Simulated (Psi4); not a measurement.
# BeH2 (beryllium dihydride): MN15/6-311+G(d,p) (sweep point 7)

What is the vertical electron affinity of BeH2 (beryllium dihydride) at MN15/6-311+G** (sweep point 7)? Input form: a Python script.

The results are computed with Psi4 1.11.

1 further run of the same task is left out (it didn't finish).

### 1 Starting point

BeH2 has 3 atoms, charge 0, and is taken as a singlet. As SMILES, `[BeH2]`. Geometry: a GFN2-xTB relaxation, a rough one for these elements and not checked as a minimum.

Bond lengths: Be1–H2 1.279 Å, Be1–H3 1.280 Å. Angles: H2–Be1–H3 179.9°.

### 2 The energy at MN15/6-311+G(d,p) (sweep point 7)

job.py reads:

```python
import psi4

psi4.set_memory(1600000000)
psi4.set_num_threads(1)
psi4.set_output_file('run.log', False)

mol = psi4.geometry("""
Be     0.000610    -0.000320     0.000290
H      0.710620     0.942160     0.493580
H     -0.711220    -0.941840    -0.493870
units angstrom
symmetry c1
""")

psi4.set_options(dict(basis='6-311+G**', puream=True, scf_type='pk', dft_radial_points=99, dft_spherical_points=590))

e, wfn = psi4.energy("mn15", molecule=mol, return_wfn=True)
print(f'total energy {e:.8f} hartree = {e * 27.211386:.5f} eV')
```

The run is started by

```bash
$ python job.py
```

run.log:

```text
[...]
  Running in c1 symmetry.
[...]
  Nuclear repulsion =    3.516067546292431
[...]
  Multiplicity = 1
[...]
  Nalpha       = 3
  Nbeta        = 3
[...]
    Number of basis functions: 34
[...]
   @RKS iter   1:   -15.86467874327751   -4.55961e-01   5.54064e-03 ADIIS/DIIS
[...]
   @RKS iter   6:   -15.89584770827295   -9.42171e-09   4.50080e-07 DIIS
[...]
    Orbital Energies [Eh]
    ---------------------
    Doubly Occupied:
       1A     -4.035841     2A     -0.392373     3A     -0.352085
    Virtual:
       4A     -0.010697     5A     -0.010697     6A      0.049871
       7A      0.057322     8A      0.068705     9A      0.068705
      10A      0.107022    11A      0.204211    12A      0.271346
      13A      0.287193    14A      0.287193    15A      0.359534
      16A      0.445115    17A      0.522375    18A      0.522378
      19A      0.568524    20A      0.568524    21A      0.684294
      22A      0.958584    23A      1.043955    24A      1.043956
      25A      1.084529    26A      1.468930    27A      1.468933
[...]
  @RKS Final Energy:   -15.89584770827295
   => Energetics <=
    Nuclear Repulsion Energy =              3.5160675462924313
    One-Electron Energy =                 -27.3048021413716029
    Two-Electron Energy =                   9.9612166080145954
    DFT Exchange-Correlation Energy =      -2.0683297212083760
    Empirical Dispersion Energy =           0.0000000000000000
    VV10 Nonlocal Energy =                  0.0000000000000000
    Total Energy =                        -15.8958477082729495
[...]
 Multipole Moments:
 ------------------------------------------------------------------------------------
     Multipole            Electronic (a.u.)      Nuclear  (a.u.)        Total (a.u.)
 ------------------------------------------------------------------------------------
 L = 1.  Multiply by 2.5417464519 to convert [e a0] to [Debye]
 Dipole X            :          0.0032609           -0.0017197            0.0015412
 Dipole Y            :         -0.0016253            0.0008237           -0.0008016
 Dipole Z            :         -0.0000000            0.0000000           -0.0000000
 Magnitude           :                                                    0.0017372
[...]
```

The script printed:

```text
total energy -15.89584771 hartree = -432.54805 eV
```

Run time: 3.9 s. Hardware: 1 thread of Intel Xeon 6975P-C (Granite Rapids), shared host; peak memory 0.64 GiB.

### 3 The doublet anion, same level

run.py reads:

```python
import psi4

psi4.set_memory(1600000000)
psi4.set_num_threads(1)
psi4.set_output_file('output.dat', False)

geom = psi4.geometry("""
-1 2
Be     0.000610    -0.000320     0.000290
H      0.710620     0.942160     0.493580
H     -0.711220    -0.941840    -0.493870
symmetry c1
""")

psi4.set_options({
    'basis': '6-311+G**',
    'reference': 'uks',
    'puream': True,
    'scf_type': 'pk',
    'dft_radial_points': 99,
    'dft_spherical_points': 590,
    'maxiter': 150,
})

E = psi4.energy("MN15", molecule=geom)
print('E =', round(E, 9))
```

The run is started by

```bash
$ python run.py
```

output.dat:

```text
[...]
  Running in c1 symmetry.
[...]
  Nuclear repulsion =    3.516067546292431
[...]
  Multiplicity = 2
[...]
  Nalpha       = 4
  Nbeta        = 3
[...]
    Number of basis functions: 34
[...]
   @UKS iter   1:   -15.75620706547153   -3.47489e-01   8.55443e-03 ADIIS/DIIS
[...]
   @UKS iter   9:   -15.87819082826931   -1.30548e-08   6.59321e-07 DIIS
[...]
   @S^2 Observed:                7.517061561E-01
[...]
    Orbital Energies [Eh]
    ---------------------
    Alpha Occupied:
       1A     -3.823651     2A     -0.203087     3A     -0.163633
       4A      0.064326
    Alpha Virtual:
       5A      0.127482     6A      0.140254     7A      0.150448
       8A      0.150878     9A      0.190514    10A      0.250064
      11A      0.319122    12A      0.375620    13A      0.408341
      14A      0.431388    15A      0.512847    16A      0.590102
      17A      0.679778    18A      0.702571    19A      0.703132
      20A      0.722803    21A      0.841592    22A      1.142731
      23A      1.153480    24A      1.225245    25A      1.226394
[...]
  @UKS Final Energy:   -15.87819082826931
   => Energetics <=
    Nuclear Repulsion Energy =              3.5160675462924313
    One-Electron Energy =                 -28.4675744916567837
    Two-Electron Energy =                  11.2101454246204391
    DFT Exchange-Correlation Energy =      -2.1368293075253999
    Empirical Dispersion Energy =           0.0000000000000000
    VV10 Nonlocal Energy =                  0.0000000000000000
    Total Energy =                        -15.8781908282693109
[...]
 Multipole Moments:
 ------------------------------------------------------------------------------------
     Multipole            Electronic (a.u.)      Nuclear  (a.u.)        Total (a.u.)
 ------------------------------------------------------------------------------------
 L = 1.  Multiply by 2.5417464519 to convert [e a0] to [Debye]
 Dipole X            :          0.0002437           -0.0017197           -0.0014760
 Dipole Y            :          0.0011077            0.0008237            0.0019314
 Dipole Z            :          0.0000000            0.0000000            0.0000000
 Magnitude           :                                                    0.0024308
[...]
```

On the terminal:

```text
E = -15.878190828
```

Wall time 6.6 s (1 thread of Intel Xeon 6975P-C (Granite Rapids), shared host); peak memory 0.64 GiB.

### 4 Outcome

At MN15/6-311+G** (sweep point 7):

```
                                         quantity         value
                       singlet BeH2: total energy  -15.89585 Eh
                      singlet BeH2: dipole moment        0.00 D
                        singlet BeH2: HOMO energy      -9.58 eV
                        singlet BeH2: LUMO energy      -0.29 eV
                      singlet BeH2: HOMO–LUMO gap       9.29 eV
                      doublet anion: total energy  -15.87819 Eh
doublet anion: HOMO energy (highest over α and β)       1.75 eV
 doublet anion: LUMO energy (lowest over α and β)       3.47 eV
                              doublet anion: ⟨S²⟩         0.752
vertical electron affinity (to the doublet anion)     -0.480 eV
```

In words: The anion lies 0.48 eV (11.1 kcal/mol) above the neutral: the electron isn't bound at this level, and such a value depends on the basis. The HOMO (doublet anion) lies at positive energy, 1.75 eV; only total energies tell whether the electron is bound.
